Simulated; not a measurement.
# RuRh: one candidate of a structure search, part 3 of 3

Aim: relax a trial structure of RuRh and see where it ends.

DFT PBE, scalar-relativistic, plane waves, PAW. The steps go on from the part before.

### 4 Spin check on a coarse mesh

input.yaml

```yaml
crystal:
  lattice:
    - [2.6376411479, 0.0, 0.0]
    - [-1.318820574, 2.2842642402, 0.0]
    - [0.0, 0.0, 5.0477156372]
  atoms:
    - { symbol: Ru, position: [0.0, 0.0, 0.0], spin: 1.0 }
    - { symbol: Rh, position: [0.0, 0.0, 0.5], spin: 1.0 }
basis:
  ecutwfc: 420
kpoints:
  mp_grid: { grid: [6, 6, 4] }
hamiltonian:
  xc: pbe
scf:
  occupations: { method: gaussian, width: 0.1 }
  lower_state_search: "off"
output:
  forces: true
  stress: true
  eigenvalues: true
  populations: true
magnetization:
  spin_polarized: true
```

Started as:

```
$ dft run input.yaml --threads 1 --pin off --max-ram 2560MiB --backend cpu --events-out ev --progress --plain --runs-dir out
```

Log, shortened:

```text
[...]
SCF converged after 23 iterations
Magnetization: 0.0000 μB (16.5000 up, 16.5000 down)
Absolute magnetization: 0.0000 μB (∫|ρ↑−ρ↓|, with the PAW one-centre terms)
Spin contamination: 0.0000 ħ² per cell (⟨S²⟩ above its minimum at these occupations)
Per-site moments (μB) at R_I (Å): [(1.3032879064107925e-5, 1.0410913501725), (2.3627472123342214e-5, 1.0410913501725)]
Free energy (F): -12280.168554 eV
[...]
--- Stress (GPa, compression-positive) ---
       -0.024976      -0.000000       0.000000
       -0.000000      -0.024976       0.000000
        0.000000       0.000000       0.029868
  P = ⅓ Tr σ = -0.0067 GPa (-0.067 kbar)
--- Band table (eV; the first three rows and the last of 42) ---
[... band rows left out ...]
[...]
--- Löwdin populations: 2 sites ---
  site symbol       q [e]    m [muB]
     0     Ru     15.9373     0.0000
     1     Rh     16.9022     0.0000
  spilling = 0.004863 (of n_electrons = 33.000000)
```

Wall time 3.9 s (1 thread of Arm Neoverse V1, shared host); peak memory 0.28 GiB.

Per atom:

```tsv
atom	Löwdin electrons
Ru1	15.94
Rh2	16.90
```

The Löwdin counts miss 0.16 of the 33 electrons, which the atomic orbitals do not span, so they are no charges.

The same cell is solved with trial moments on Rh and Ru. The largest site moment that stays is 0.00 μB and the cell's total 0.00 μB. The workflow keeps spin only above 0.25 μB on a site, so the next run goes without spin.

### 5 Full relaxation

The end of the coarse run is made exact in the group found at a tolerance of 0.06 Å and reduced to its primitive cell.

input.yaml

```yaml
crystal:
  lattice:
    - [2.6376411479, 0.0, 0.0]
    - [-1.318820574, 2.2842642402, 0.0]
    - [0.0, 0.0, 5.0477156372]
  atoms:
    - { symbol: Ru, position: [0.0, 0.0, 0.0] }
    - { symbol: Rh, position: [0.0, 0.0, 0.5] }
basis:
  ecutwfc: 420
kpoints:
  mp_grid: { grid: [24, 24, 12] }
hamiltonian:
  xc: pbe
scf:
  occupations: { method: gaussian, width: 0.1 }
output:
  forces: true
  stress: true
  eigenvalues: true
  write_density: true
  write_potential: true
  elf: true
  volumetric_format: npy
relax:
  adjacent_minimum: "off"
  f_tol: 0.01
  max_steps: 80
  cell: { stress_tol: 0.05 }
```

Started as:

```
$ dft run input.yaml --threads 1 --pin off --max-ram 2560MiB --backend cpu --events-out ev --progress --plain --runs-dir out
```

Log, shortened:

```text
Warning: RAYON_NUM_THREADS=1 ignored (pool sized by the plan → 1); use --threads N
[...]
Pseudopotentials: kind: paw
Pseudopotential: Ru, paw, valence charge 16, recommended cutoff 420 eV (normal), Ru.paw
Pseudopotential: Rh, paw, valence charge 17, recommended cutoff 420 eV (normal), Rh.paw
Functional definition: PBE
[...]
Crystal: 2 atoms, lattice volume = 30.413 Å³
[...]
--- Relaxed structure (3 steps of the walk, 3 accepted, 1 SCFs on fresh bases) ---
  F+E_penalty+E_count = -12280.23877788 eV   max|allowed force component| = 2.465e-32 eV/Å   (the final SCF, on the basis selected at the relaxed cell)
  cell:  # Å, volume = 30.3468 Å³
    - [2.635164704188758, 2.8840410423884664e-11, 0.0]
    - [-1.3175823521193555, 2.28211957696915, 0.0]
    - [0.0, 0.0, 5.046225613875877]
  atoms:
    - { symbol: Ru, position: [-3.565289696022385e-38, 4.755270739005002e-49, 0.0] }
    - { symbol: Rh, position: [3.565289696022385e-38, -4.755270739005002e-49, 0.5] }
```

It took 59 s on 1 thread of Arm Neoverse V1, shared host; peak memory 0.51 GiB.

The steps of the relaxation:

| step | E - E(step 1) (eV/cell) | largest force component (eV/Å) | pressure (GPa) | volume (Å³) |
| --- | --- | --- | --- | --- |
| 1 | 0.0000 | 0.0000 | -0.50 | 30.41 |
| 2 | -0.0001 | 0.0000 | 0.40 | 30.30 |
| 3 | -0.0002 | 0.0000 | 0.01 | 30.35 |
| 4 | -0.0001 | 0.0000 | 0.01 | 30.35 |

Step 1 is the start. Step 4 repeats the geometry before it on a plane-wave basis chosen anew for that cell, so its energy need not be comparable with the rows above.

|  | before | after | change |
| --- | --- | --- | --- |
| a (Å) | 2.638 | 2.635 | -0.1 % |
| b (Å) | 2.638 | 2.635 | -0.1 % |
| c (Å) | 5.048 | 5.046 | 0.0 % |
| volume (Å³/atom) | 15.21 | 15.17 | -0.2 % |
| shortest distance (Å) | 2.524 | 2.523 | 0.0 % |
| space group (0.01 Å) | P6/mmm | P6/mmm | same |

Forces and stress were held to the start's 24 operations: a distortion of lower symmetry was not tested.

Density in a lattice plane of the grid's cell (edges 2.64 and 5.05 Å, at 0.000 of the third edge), which holds Ru and Rh.

Ten even steps from ' ' (0.16 e/Å³) to '@' (15.15 e/Å³):
```
**++==..          ..==++
==--::..          ..::--
....                  ..
                        
                        
                        
....                  ..
==--::..          ..::--
%%**==::          ::==**
@@%%++::          ::++%%
%%**==::          ::==**
==--::..          ..::--
....                  ..
                        
                        
                        
....                  ..
==--::..          ..::--
**++==..          ..==++
****==::          ::==**
```
Columns run along the first of these edges and rows up along the second, over one cell in 12 and 20 even steps from the bottom left corner. Atoms in the plane (fractional): Ru at (1.00, 0.00), Rh at (0.00, 0.50).

ELF in the same plane.

Ten even steps from ' ' (0.15) to '@' (0.78):
```
==**##**--..::..--**##**
%%%%##==::..::..::==##%%
**++--..  ......  ..--++
::::....  ......  ....::
..........      ........
........          ......
++==--::..      ..::--==
%%%%##==::......::==##%%
@@@@%%**--......--**%%@@
@@@@@@##--......--##@@@@
@@@@%%**--......--**%%@@
%%%%##==::......::==##%%
++==--::..      ..::--==
........          ......
..........      ........
::::....  ......  ....::
**++--..  ......  ..--++
%%%%##==::..::..::==##%%
==**##**--..::..--**##**
  --####==::::::==####--
```
Columns run along the first of these edges and rows up along the second, over one cell in 12 and 20 even steps from the bottom left corner. Atoms in the plane (fractional): Ru at (1.00, 0.00), Rh at (0.00, 0.50).

Both are smooth fields of the valence electrons: close to the nuclei they are not physical.

### 6 Changed: xc revpbe, mixing.algorithm msr1, mixing.beta 0.05, mixing.ndim 8, chi_scale 0.3

input.yaml

```yaml
crystal:
  lattice:
    - [2.6351647042, 0.0, 0.0]
    - [-1.3175823521, 2.282119577, 0.0]
    - [0.0, 0.0, 5.0462256139]
  atoms:
    - { symbol: Ru, position: [0.0, 0.0, 0.0] }
    - { symbol: Rh, position: [0.0, 0.0, 0.5] }
basis:
  ecutwfc: 420
kpoints:
  mp_grid: { grid: [24, 24, 12] }
hamiltonian:
  xc: revpbe
scf:
  occupations: { method: gaussian, width: 0.1 }
  mixing: { algorithm: msr1, beta: 0.05, ndim: 8 }
  initial_density: { chi_scale: 0.3 }
output:
  forces: true
  eigenvalues: true
  stress: true
```

Started as:

```
$ dft run input.yaml --threads 1 --pin off --max-ram 2560MiB --backend cpu --events-out ev --progress --plain --runs-dir out
```

Log, shortened:

```text
Warning: RAYON_NUM_THREADS=1 ignored (pool sized by the plan → 1); use --threads N
[...]
Pseudopotentials: kind: paw
Pseudopotential: Ru, paw, valence charge 16, recommended cutoff 420 eV (normal), Ru.paw
Pseudopotential: Rh, paw, valence charge 17, recommended cutoff 420 eV (normal), Rh.paw
Functional definition: revPBE
[...]
Crystal: 2 atoms, lattice volume = 30.347 Å³
[...]
Entropy (-TS):   -0.014880 eV (-7.440 meV/atom)
Fermi energy:    20.225021 eV
[...]
--- Forces (eV/Å), atoms counted from 1 ---
  atom   1  Ru     0.00000000     0.00000000     0.00000000
  atom   2  Rh    -0.00000000    -0.00000000     0.00000000
[...]
--- Stress (GPa, compression-positive) ---
        2.932566       0.000000       0.000000
       -0.000000       2.932566       0.000000
        0.000000       0.000000       2.821402
  P = ⅓ Tr σ = 2.8955 GPa (28.955 kbar)
--- Band table (eV; the first three rows and the last of 427) ---
[... band rows left out ...]
[...]
```

Run time: 19 s. Hardware: 1 thread of Arm Neoverse V1, shared host; peak memory 0.47 GiB.

```tsv
run	ending	energy change	pressure (GPa)	gap (eV)	force (eV/Å)	cycles	time
step 5	converged	-	0.0	0.00	0.00	-	59 s
variant	converged	not comparable	2.9	0.00	0.00	11	19 s
```

After a change of functional the difference of the totals has no physical meaning; the pressure goes from 0.0 to 2.9 GPa. At this fixed cell a higher pressure means that this functional prefers a larger volume than the reference.

### 7 Outcome

What follows sums up all 3 parts. Changes of volume or cell count from the first structure of part 1.

| quantity | value |
| --- | --- |
| symmetry at the end (tolerance 0.05 Å) | space group P6/mmm (No. 191) |
| conventional cell | a = 2.635 Å, b = 2.635 Å, c = 5.046 Å, α = 90.00°, β = 90.00°, γ = 120.00° |
| volume | 15.17 Å³/atom |
| energy over the elements | +0.67 eV/atom |
| gap on the mesh | none (metal) |

**Reading.** The symmetry goes from space group P6mm (No. 183) to space group P6/mmm (No. 191), and the volume per atom shrinks by 6.9 % from the first guess. With a positive formation energy it can't be a ground state. No finished test with a distortion of lower symmetry is shown, so the end may be a saddle point. Other magnetic orders were not searched.
